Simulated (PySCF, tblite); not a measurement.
# C₇H₉O₂−: dynamics, then NMR shifts on frames

How do NMR shifts of C₇H₉O₂− (`CC#CC[C@@H](C)C(=O)[O-]`) change as the atoms move?

Computed with tblite 0.8.0 and PySCF 2.14.0, with density-fitted response routines of our own, on a single molecule in the gas phase. Atoms are numbered from 0 throughout.

## (1) The molecule as given

18 atoms, charge -1, multiplicity 1; geometry from: GFN2-xTB.

Bonds of the start (Å): C0–C1 1.45, C1–C2 1.20, C2–C3 1.45, C3–C4 1.53, C4–C5 1.52, C4–C6 1.60, C6–O7 1.24, C6–O8 1.24, C0–H9 1.09, C0–H10 1.09, C0–H11 1.09, C3–H12 1.10, C3–H13 1.09, C4–H14 1.10, C5–H15 1.09, C5–H16 1.09, C5–H17 1.09.

## (2) A short Langevin run with GFN2-xTB

What the job is given:

```
{"job": {"kind": "md", "xc": "GFN2-xTB", "basis": "xTB", "temperature": 300, "steps": 2000, "every": 50, "frames": 5}, "charge": -1, "multiplicity": 1}
C      3.461987     0.433786     0.508232
C      2.140463     0.297224    -0.081139
C      1.050656     0.192845    -0.573305
C     -0.279658     0.018678    -1.113127
C     -1.253016    -0.600468    -0.105081
C     -1.391941     0.272790     1.135776
C     -2.690489    -0.724260    -0.800517
O     -3.231777    -1.830868    -0.697030
O     -3.095480     0.305097    -1.355038
H      4.157690    -0.272445     0.050448
H      3.418393     0.231811     1.580139
H      3.844009     1.446230     0.360931
H     -0.225103    -0.622162    -1.999950
H     -0.692219     0.984031    -1.423061
H     -0.914861    -1.603740     0.178161
H     -0.424035     0.456063     1.610990
H     -2.051273    -0.207309     1.858106
H     -1.832106     1.229013     0.853809
```

Method: GFN2-xTB Langevin dynamics, gas phase.

On the command line:

```console
> OMP_NUM_THREADS=1 python probes_run.py task.json out
```

This one command runs all jobs of the session in turn.

Log:

```text
t/fs     T/K      E/eV
    0.0   254.5   -758.84073
   25.0   232.1   -758.53743
   50.0   269.1   -758.54159
   75.0   221.2   -758.46169
  100.0   218.2   -758.33549
  125.0   262.4   -758.24406
  150.0   232.8   -758.12414
  175.0   234.4   -758.10553
  200.0   210.3   -758.12095
  225.0   325.7   -758.30296
  250.0   360.7   -758.23909
  275.0   256.9   -758.03901
  300.0   304.7   -758.28045
  325.0   233.0   -758.04123
  350.0   333.7   -758.31590
  375.0   214.1   -758.39003
  400.0   216.2   -758.26524
  425.0   348.8   -758.51463
  450.0   202.4   -758.18941
  475.0   236.7   -758.14479
  500.0   342.2   -758.41624
  525.0   295.0   -758.20409
  550.0   419.5   -758.47373
  575.0   325.2   -758.26352
  600.0   338.8   -758.37268
  625.0   283.5   -758.24849
  650.0   293.8   -758.34245
  675.0   282.9   -758.10338
  700.0   314.4   -758.09349
  725.0   316.1   -758.16619
  750.0   244.7   -758.24207
  775.0   388.5   -758.39444
  800.0   244.3   -758.28124
  825.0   254.4   -758.32149
  850.0   207.0   -758.22637
  875.0   228.3   -758.30518
  900.0   272.5   -758.45562
  925.0   267.5   -758.25896
  950.0   270.6   -758.38499
  975.0   286.5   -758.42531
 1000.0   218.3   -758.32702
```

Distance from the start (root mean square after alignment): 0 fs 0.00 Å, 200 fs 0.87 Å, 400 fs 0.72 Å, 600 fs 0.89 Å, 800 fs 0.79 Å, 1000 fs 0.34 Å.

Positions (Å) and forces (eV/Å) at 1000 fs:

```xyz
18

C     3.867   -0.603    0.175   -0.101    0.530    0.188
C     2.442   -0.537   -0.089   -0.904   -0.185   -0.431
C     1.290   -0.467   -0.445   -0.414   -0.396    0.318
C    -0.148   -0.587   -0.764    0.485    0.449    0.552
C    -1.084   -1.025    0.415   -0.182    1.638   -1.126
C    -1.154    0.233    1.369    1.436   -1.971   -0.007
C    -2.534   -1.228   -0.270   -0.854    1.769   -0.387
O    -3.280   -2.173   -0.004    0.903   -0.362    0.288
O    -2.844   -0.233   -0.985    0.458   -0.888    0.425
H     4.187   -1.632    0.381   -0.035    0.306   -0.046
H     4.077    0.056    1.028    0.174   -0.312    0.009
H     4.395   -0.188   -0.686    0.172   -0.221   -0.019
H    -0.234   -1.247   -1.609   -0.048   -0.674   -0.267
H    -0.531    0.366   -1.132    0.031    0.199    0.116
H    -0.651   -1.897    0.852   -0.012   -0.645    0.686
H    -0.061    0.434    1.582   -1.127    0.690   -0.422
H    -1.544   -0.048    2.350   -0.487    0.121   -0.263
H    -1.749    0.993    0.859    0.506   -0.048    0.386
```

## (3) Nuclear shieldings: 250 fs, PBE0/pcSseg-1

What the job is given:

```
{"job": {"kind": "nmr", "xc": "PBE0", "basis": "pcSseg-1", "pop": false}, "charge": -1, "multiplicity": 1}
C      3.073800    -0.166300     1.277000
C      1.984300     0.040300     0.265400
C      0.963900     0.126200    -0.415600
C     -0.335300     0.081300    -1.113200
C     -1.216400    -0.960300    -0.397700
C     -1.434300    -0.548300     1.036300
C     -2.660500    -0.963600    -1.094200
O     -3.454800    -1.771200    -0.688500
O     -2.887700    -0.038400    -1.958100
H      2.599500    -0.074100     2.252400
H      3.881800     0.518400     1.091400
H      3.389100    -1.167000     1.193700
H     -0.123000    -0.180300    -2.161300
H     -0.789400     1.108300    -1.115900
H     -0.716800    -1.928600    -0.456200
H     -0.537800    -0.400600     1.673900
H     -2.159500    -1.290500     1.536100
H     -2.105400     0.372600     1.089700
```

With the program's defaults for keys left out, this is: GIAO PBE0/pcSseg-1 NMR shielding, non-relativistic, gas phase.

Log:

```text
coarse grid: 15360 points
cycle   1  E = -421.7355955123  dE =  1.120e+00  |g| = 1.112e+00  |ddm| = 4.174e+00
cycle   2  E = -419.6629689224  dE =  2.073e+00  |g| = 2.501e+00  |ddm| = 1.515e+01
cycle   3  E = -421.8580318173  dE = -2.195e+00  |g| = 6.922e-01  |ddm| = 1.518e+01
cycle   4  E = -421.9654723991  dE = -1.074e-01  |g| = 2.572e-01  |ddm| = 6.546e-01
cycle   5  E = -421.9747008879  dE = -9.228e-03  |g| = 1.900e-01  |ddm| = 4.620e-01
cycle   6  E = -421.9829066946  dE = -8.206e-03  |g| = 4.797e-02  |ddm| = 1.951e-01
cycle   7  E = -421.9832132722  dE = -3.066e-04  |g| = 3.232e-02  |ddm| = 7.576e-02
cycle   8  E = -421.9834426711  dE = -2.294e-04  |g| = 5.343e-03  |ddm| = 2.964e-02
cycle   9  E = -421.9834484669  dE = -5.796e-06  |g| = 1.552e-03  |ddm| = 5.166e-03
final grid: 149224 points
cycle  10  E = -422.0610025569  dE = -3.548e-05  |g| = 1.153e-02  |ddm| = 5.245e-02
cycle  11  E = -422.0609713882  dE =  3.117e-05  |g| = 1.745e-02  |ddm| = 2.768e-02
cycle  12  E = -422.0610285347  dE = -5.715e-05  |g| = 1.931e-03  |ddm| = 1.743e-02
cycle  13  E = -422.0610293046  dE = -7.698e-07  |g| = 4.582e-04  |ddm| = 2.015e-03
cycle  14  E = -422.0610293376  dE = -3.304e-08  |g| = 2.284e-04  |ddm| = 5.415e-04
cycle  15  E = -422.0610293482  dE = -1.061e-08  |g| = 3.909e-05  |ddm| = 2.416e-04
cycle  16  E = -422.0610293485  dE = -2.892e-10  |g| = 1.776e-05  |ddm| = 4.981e-05
converged SCF energy = -422.0610293485

GIAO shielding tensors (ppm)
atom      isotropic    diamagn.    paramagn.     s11        s22        s33       span
  0 C      180.649     254.728     -74.079    171.888    173.808    196.251     24.363
  1 C      108.761     275.808    -167.047     29.578     34.568    262.136    232.558
  2 C       82.776     265.614    -182.839    -18.797     -7.223    274.347    293.144
  3 C      154.617     251.201     -96.584    139.438    158.626    165.787     26.349
  4 C      138.739     249.524    -110.785    109.052    140.771    166.394     57.342
  5 C      158.140     247.264     -89.124    143.798    150.772    179.849     36.051
  6 C       11.111     242.023    -230.911    -74.827     47.469     60.691    135.518
  7 O       -0.763     403.424    -404.187   -182.895    -87.946    268.554    451.449
  8 O        0.600     407.562    -406.962   -199.909    -32.322    234.032    433.941
  9 H       29.449      32.687      -3.238     23.871     29.223     35.255     11.384
 10 H       30.411      28.892       1.519     24.871     28.465     37.896     13.025
 11 H       30.680      31.674      -0.994     25.394     29.581     37.065     11.671
 12 H       29.164      30.998      -1.834     23.792     28.942     34.758     10.966
 13 H       28.576      30.977      -2.401     23.934     28.179     33.614      9.679
 14 H       30.096      33.418      -3.322     26.934     29.881     33.473      6.539
 15 H       29.826      32.759      -2.932     24.938     30.081     34.460      9.522
 16 H       28.487      29.503      -1.016     24.403     27.018     34.040      9.637
 17 H       29.717      30.822      -1.106     26.844     27.828     34.478      7.635
```

Run time: 81 s. Hardware: 1 thread of Intel Xeon at 2.50GHz, shared host; peak memory 1 GiB.

The references, computed at this level on geometries of the same kind, shield at (ppm): 1H TMS 31.72, 13C TMS 186.9, 17O H2O 336.1. Their shielding less the atom's gives the shift. The references are single molecules in the gas phase, so shifts against H2O, NH3, PH3, H3PO4 or CFCl3 are not on the usual liquid scales and can be off by tens of ppm. Each atom is listed at this fixed geometry, with no averaging over motion; a spectrum would average atoms that exchange fast.

```
atoms                              environment  σ (ppm)  δ (ppm)
   C6                       carboxylate carbon     11.1    175.8
   C2                            alkyne carbon     82.8    104.1
   C1                            alkyne carbon    108.8     78.2
   C4                   sp3 CH α to a carbonyl    138.7     48.2
   C3                      propargylic sp3 CH2    154.6     32.3
   C5                            methyl carbon    158.1     28.8
   C0                propargylic methyl carbon    180.6      6.3
  H16              hydrogen on a methyl carbon    28.49     3.23
  H13        hydrogen on a propargylic sp3 CH2    28.58     3.14
  H12        hydrogen on a propargylic sp3 CH2    29.16     2.55
   H9  hydrogen on a propargylic methyl carbon    29.45     2.27
  H17              hydrogen on a methyl carbon    29.72     2.00
  H15              hydrogen on a methyl carbon    29.83     1.89
  H14    hydrogen on an sp3 CH α to a carbonyl    30.10     1.62
  H10  hydrogen on a propargylic methyl carbon    30.41     1.31
  H11  hydrogen on a propargylic methyl carbon    30.68     1.04
   O7                       carboxylate oxygen     -0.8    336.8
   O8                       carboxylate oxygen      0.6    335.5
```

## (4) Nuclear shieldings: 425 fs, PBE0/pcSseg-1

What the job is given:

```
{"job": {"kind": "nmr", "xc": "PBE0", "basis": "pcSseg-1", "pop": false}, "charge": -1, "multiplicity": 1}
C      3.488100    -0.400400     0.989000
C      2.255300    -0.306400     0.263900
C      1.272700    -0.120500    -0.403200
C     -0.050000    -0.254500    -1.057800
C     -0.912000    -1.162700    -0.149700
C     -1.004900    -0.654800     1.293000
C     -2.431300    -1.193400    -0.686400
O     -3.079600    -2.184100    -0.385700
O     -2.830500    -0.186900    -1.295900
H      4.062600     0.504500     0.937800
H      4.201200    -1.154900     0.657200
H      3.312500    -0.520200     2.052100
H      0.066900    -0.712900    -2.037100
H     -0.535300     0.711500    -1.184100
H     -0.520800    -2.193400    -0.147600
H     -0.014300    -0.690800     1.786100
H     -1.632700    -1.426400     1.794300
H     -1.350500     0.336900     1.246300
```

With the program's defaults for keys left out, this is: GIAO PBE0/pcSseg-1 NMR shielding, non-relativistic, gas phase.

Log:

```text
coarse grid: 15360 points
cycle   1  E = -421.7414589796  dE =  1.281e+00  |g| = 1.113e+00  |ddm| = 4.030e+00
cycle   2  E = -419.7561203880  dE =  1.985e+00  |g| = 2.414e+00  |ddm| = 1.661e+01
cycle   3  E = -421.8952457034  dE = -2.139e+00  |g| = 5.595e-01  |ddm| = 1.665e+01
cycle   4  E = -421.9731038667  dE = -7.786e-02  |g| = 2.583e-01  |ddm| = 6.749e-01
cycle   5  E = -421.9810275289  dE = -7.924e-03  |g| = 1.837e-01  |ddm| = 4.024e-01
cycle   6  E = -421.9897335959  dE = -8.706e-03  |g| = 4.707e-02  |ddm| = 2.035e-01
cycle   7  E = -421.9902533621  dE = -5.198e-04  |g| = 8.002e-03  |ddm| = 7.834e-02
cycle   8  E = -421.9902655742  dE = -1.221e-05  |g| = 3.889e-03  |ddm| = 1.051e-02
cycle   9  E = -421.9902684373  dE = -2.863e-06  |g| = 1.654e-03  |ddm| = 4.801e-03
final grid: 149224 points
cycle  10  E = -422.0675585695  dE = -4.017e-05  |g| = 1.240e-02  |ddm| = 5.187e-02
cycle  11  E = -422.0675167677  dE =  4.180e-05  |g| = 1.941e-02  |ddm| = 3.079e-02
cycle  12  E = -422.0675888244  dE = -7.206e-05  |g| = 2.408e-03  |ddm| = 1.951e-02
cycle  13  E = -422.0675899615  dE = -1.137e-06  |g| = 5.872e-04  |ddm| = 2.268e-03
cycle  14  E = -422.0675900211  dE = -5.963e-08  |g| = 1.950e-04  |ddm| = 6.817e-04
cycle  15  E = -422.0675900286  dE = -7.548e-09  |g| = 3.724e-05  |ddm| = 2.154e-04
cycle  16  E = -422.0675900289  dE = -2.714e-10  |g| = 1.482e-05  |ddm| = 5.506e-05
converged SCF energy = -422.0675900289

GIAO shielding tensors (ppm)
atom      isotropic    diamagn.    paramagn.     s11        s22        s33       span
  0 C      184.835     249.049     -64.213    174.152    178.454    201.900     27.748
  1 C      111.267     265.320    -154.053     32.948     35.791    265.063    232.115
  2 C       86.521     266.158    -179.636     -8.703     -0.292    268.559    277.262
  3 C      157.618     251.559     -93.941    139.591    161.917    171.346     31.756
  4 C      130.896     250.391    -119.495     93.227    138.646    160.814     67.587
  5 C      164.165     250.672     -86.506    148.720    159.343    184.433     35.712
  6 C       13.788     243.519    -229.730    -69.783     49.315     61.832    131.615
  7 O        4.872     403.459    -398.587   -167.340    -50.613    232.568    399.908
  8 O       26.459     408.774    -382.315   -167.839    -26.652    273.869    441.708
  9 H       30.504      29.042       1.462     25.114     28.556     37.843     12.728
 10 H       30.269      27.191       3.078     25.248     27.940     37.619     12.371
 11 H       30.170      30.636      -0.466     24.432     29.049     37.029     12.596
 12 H       29.704      31.619      -1.915     24.841     29.019     35.252     10.410
 13 H       29.403      31.610      -2.206     24.894     28.358     34.959     10.065
 14 H       29.922      34.460      -4.538     26.427     29.717     33.621      7.194
 15 H       30.109      33.646      -3.537     25.488     30.018     34.821      9.333
 16 H       29.188      30.994      -1.805     24.663     28.174     34.728     10.065
 17 H       31.557      33.358      -1.801     28.518     30.177     35.976      7.458
```

Wall time 82 s (1 thread of Intel Xeon at 2.50GHz, shared host); peak memory 0.88 GiB.

In short: δ C6 173.1, C2 100.4, C1 75.7, C4 56.0, H16 2.53, H13 2.31 ppm.

(Continued in part 2 of 2.)
